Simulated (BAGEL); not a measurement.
# CH3AlF2Si (SMILES F[Si]1(F)[CH2][AlH]1) at HF/3-21G (density fitting with qzvpp-jkfit)

What is the vertical ionisation energy of CH3AlF2Si at HF/3-21G (density fitting with qzvpp-jkfit)? 

Program for the calculation: BAGEL 1.2.2.

### 1 The structure to begin with

CH3AlF2Si has 8 atoms, charge 0, and is taken as a singlet. SMILES: `F[Si]1(F)[CH2][AlH]1`. Geometry: relaxed at PBE0-D4/def2-TZVP.

Bond lengths: F1–Si2 1.597 Å, Si2–F3 1.594 Å, Si2–C4 1.856 Å, Si2–Al5 2.326 Å, C4–Al5 1.982 Å, C4–H6 1.090 Å, C4–H7 1.110 Å, Al5–H8 1.583 Å. Some angles: F1–Si2–F3 105.2°, F1–Si2–C4 113.0°, F1–Si2–Al5 117.6°, F3–Si2–C4 118.1°, F3–Si2–Al5 135.7°, C4–Si2–Al5 55.2°, Si2–C4–Al5 74.5°, Si2–Al5–C4 50.3°, Si2–C4–H6 128.6°, Si2–C4–H7 104.0°.

### 2 The energy at HF/3-21G (density fitting with qzvpp-jkfit)

Contents of job.json:

```json
{ "bagel" : [

{
  "title" : "molecule",
  "basis" : "3-21g",
  "df_basis" : "qzvpp-jkfit",
  "angstrom" : "true",
  "geometry" : [
    { "atom" : "F", "xyz" : [       0.512500,      -1.279800,       1.912900 ] },
    { "atom" : "Si", "xyz" : [       0.620800,      -0.879800,       0.370200 ] },
    { "atom" : "F", "xyz" : [       2.073100,      -1.353900,      -0.084200 ] },
    { "atom" : "C", "xyz" : [       0.133000,       0.880900,       0.041800 ] },
    { "atom" : "Al", "xyz" : [      -1.330300,      -0.222700,      -0.713100 ] },
    { "atom" : "H", "xyz" : [       0.193300,       1.739000,       0.710900 ] },
    { "atom" : "H", "xyz" : [       0.645500,       1.128500,      -0.911200 ] },
    { "atom" : "H", "xyz" : [      -2.755800,      -0.069300,      -1.383200 ] }
  ]
},

{
  "title" : "hf"
},

{
  "title" : "print",
  "file" : "orbitals.molden",
  "orbitals" : "true"
}

]}
```

On the command line:

```console
$ BAGEL_NUM_THREADS=1 BAGEL job.json > job.out
```

The program printed:

```text
* using 1 threads per process

  ===============================================================
  ===============================================================

  *** Geometry ***

  { "atom" : "F", "xyz" : [      0.968485,     -2.418471,      3.614857 ] },
  { "atom" : "Si", "xyz" : [      1.173142,     -1.662581,      0.699577 ] },
  { "atom" : "F", "xyz" : [      3.917591,     -2.558500,     -0.159115 ] },
  { "atom" : "C", "xyz" : [      0.251334,      1.664660,      0.078991 ] },
  { "atom" : "Al", "xyz" : [     -2.513903,     -0.420842,     -1.347564 ] },
  { "atom" : "H", "xyz" : [      0.365284,      3.286234,      1.343406 ] },
  { "atom" : "H", "xyz" : [      1.219818,      2.132556,     -1.721918 ] },
  { "atom" : "H", "xyz" : [     -5.207707,     -0.130958,     -2.613869 ] },

  Number of auxiliary basis functions:      539

  Since a DF basis is specified, we compute 2- and 3-index integrals:
    o Being stored without compression. Storage requirement is 0.015 GB

  Number of basis functions:       59
  Number of electrons      :       54

    * METHOD: MOLECULE                             0.17

  *** RHF ***

  === Nuclear Repulsion ===
   273.7651703388

      * DIIS with orbital gradients will be used.

  === RHF iteration (3-21g) ===
      0       -765.05962147          0.02497491           0.05
      1       -765.20787740          0.01380546           0.05
      2       -765.25541468          0.00140713           0.05
      3       -765.25717958          0.00042268           0.05
      4       -765.25730704          0.00015683           0.05
      5       -765.25733402          0.00002719           0.05
      6       -765.25733512          0.00000699           0.05
      7       -765.25733517          0.00000258           0.05
      8       -765.25733517          0.00000084           0.05
      9       -765.25733517          0.00000027           0.05
     10       -765.25733517          0.00000012           0.05
     11       -765.25733517          0.00000005           0.05
     12       -765.25733517          0.00000001           0.05
     13       -765.25733517          0.00000000           0.05
    * SCF iteration converged.

    * Permanent dipole moment:
           (    1.050404,    -0.470908,     0.813489) a.u.

    * METHOD: HF                                   0.79

    * METHOD: PRINT                                0.00

  ===============================================================
```

It took 1.1 s on 1 thread of Intel Xeon 6975P-C (Granite Rapids), shared host; peak memory 0.11 GiB.

### 3 The doublet cation, same level

Contents of calc.json:

```json
{ "bagel" : [

{
  "title" : "molecule",
  "basis" : "3-21g",
  "df_basis" : "qzvpp-jkfit",
  "angstrom" : true,
  "geometry" : [
    { "atom" : "F", "xyz" : [       0.512500,      -1.279800,       1.912900 ] },
    { "atom" : "Si", "xyz" : [       0.620800,      -0.879800,       0.370200 ] },
    { "atom" : "F", "xyz" : [       2.073100,      -1.353900,      -0.084200 ] },
    { "atom" : "C", "xyz" : [       0.133000,       0.880900,       0.041800 ] },
    { "atom" : "Al", "xyz" : [      -1.330300,      -0.222700,      -0.713100 ] },
    { "atom" : "H", "xyz" : [       0.193300,       1.739000,       0.710900 ] },
    { "atom" : "H", "xyz" : [       0.645500,       1.128500,      -0.911200 ] },
    { "atom" : "H", "xyz" : [      -2.755800,      -0.069300,      -1.383200 ] }
  ]
},

{ "title" : "uhf", "charge" : 1, "nopen" : 1 },

{ "title" : "print", "file" : "orbitals.molden", "orbitals" : true }

]}
```

On the command line:

```console
$ BAGEL_NUM_THREADS=1 BAGEL calc.json > calc.out
```

The program printed:

```text
* using 1 threads per process

  ===============================================================
  ===============================================================

  *** Geometry ***

  { "atom" : "F", "xyz" : [      0.968485,     -2.418471,      3.614857 ] },
  { "atom" : "Si", "xyz" : [      1.173142,     -1.662581,      0.699577 ] },
  { "atom" : "F", "xyz" : [      3.917591,     -2.558500,     -0.159115 ] },
  { "atom" : "C", "xyz" : [      0.251334,      1.664660,      0.078991 ] },
  { "atom" : "Al", "xyz" : [     -2.513903,     -0.420842,     -1.347564 ] },
  { "atom" : "H", "xyz" : [      0.365284,      3.286234,      1.343406 ] },
  { "atom" : "H", "xyz" : [      1.219818,      2.132556,     -1.721918 ] },
  { "atom" : "H", "xyz" : [     -5.207707,     -0.130958,     -2.613869 ] },

  Number of auxiliary basis functions:      539

  Since a DF basis is specified, we compute 2- and 3-index integrals:
    o Being stored without compression. Storage requirement is 0.015 GB

  Number of basis functions:       59
  Number of electrons      :       54

    * METHOD: MOLECULE                             0.17

  *** Open-shell HF ***

  === Nuclear Repulsion ===
   273.7651703388

      * DIIS with orbital gradients will be used.

  === UHF iteration (3-21g) ===
      0       -764.74088711          0.04812877           0.09
      1       -764.89620220          0.02903562           0.09
      2       -764.93370441          0.01697251           0.09
      3       -764.95111486          0.00106125           0.09
      4       -764.95156240          0.00052662           0.09
      5       -764.95168954          0.00029393           0.09
      6       -764.95181248          0.00023145           0.09
      7       -764.95196689          0.00014540           0.09
      8       -764.95203193          0.00007371           0.09
      9       -764.95204266          0.00003153           0.09
     10       -764.95204360          0.00001414           0.08
     11       -764.95204396          0.00000885           0.08
     12       -764.95204419          0.00000473           0.09
     13       -764.95204427          0.00000237           0.09
     14       -764.95204429          0.00000146           0.08
     15       -764.95204430          0.00000107           0.09
     16       -764.95204430          0.00000075           0.09
     17       -764.95204430          0.00000048           0.09
     18       -764.95204430          0.00000035           0.09
     19       -764.95204430          0.00000019           0.09
     20       -764.95204430          0.00000008           0.09
     21       -764.95204430          0.00000004           0.09
     22       -764.95204430          0.00000002           0.09
     23       -764.95204430          0.00000001           0.09
     24       -764.95204430          0.00000001           0.09
    * SCF iteration converged.

    * S^2 (UHF) is 0.7592

    * Permanent dipole moment:
           (    2.227640,    -0.629056,     1.756157) a.u.

    * METHOD: UHF                                  2.29

    * METHOD: PRINT                                0.00

  ===============================================================
```

It took 2.6 s on 1 thread of Intel Xeon 6975P-C (Granite Rapids), shared host; peak memory 0.11 GiB.

### 4 Summary of results

Level: HF/3-21G (density fitting with qzvpp-jkfit).

| quantity | value |
| --- | --- |
| singlet CH3AlF2Si: total energy | -765.25734 Eh |
| singlet CH3AlF2Si: dipole moment | 3.58 D |
| singlet CH3AlF2Si: HOMO energy | -9.01 eV |
| singlet CH3AlF2Si: LUMO energy | 0.49 eV |
| singlet CH3AlF2Si: HOMO–LUMO gap | 9.50 eV |
| doublet cation: total energy | -764.95204 Eh |
| doublet cation: ⟨S²⟩ | 0.759 |
| vertical ionisation energy (to the doublet cation) | 8.307 eV |

What this shows: Removing an electron at fixed nuclei costs 8.31 eV (192 kcal/mol). The negative HOMO energy of the first species, 9.01 eV, lies 0.71 eV above that difference.
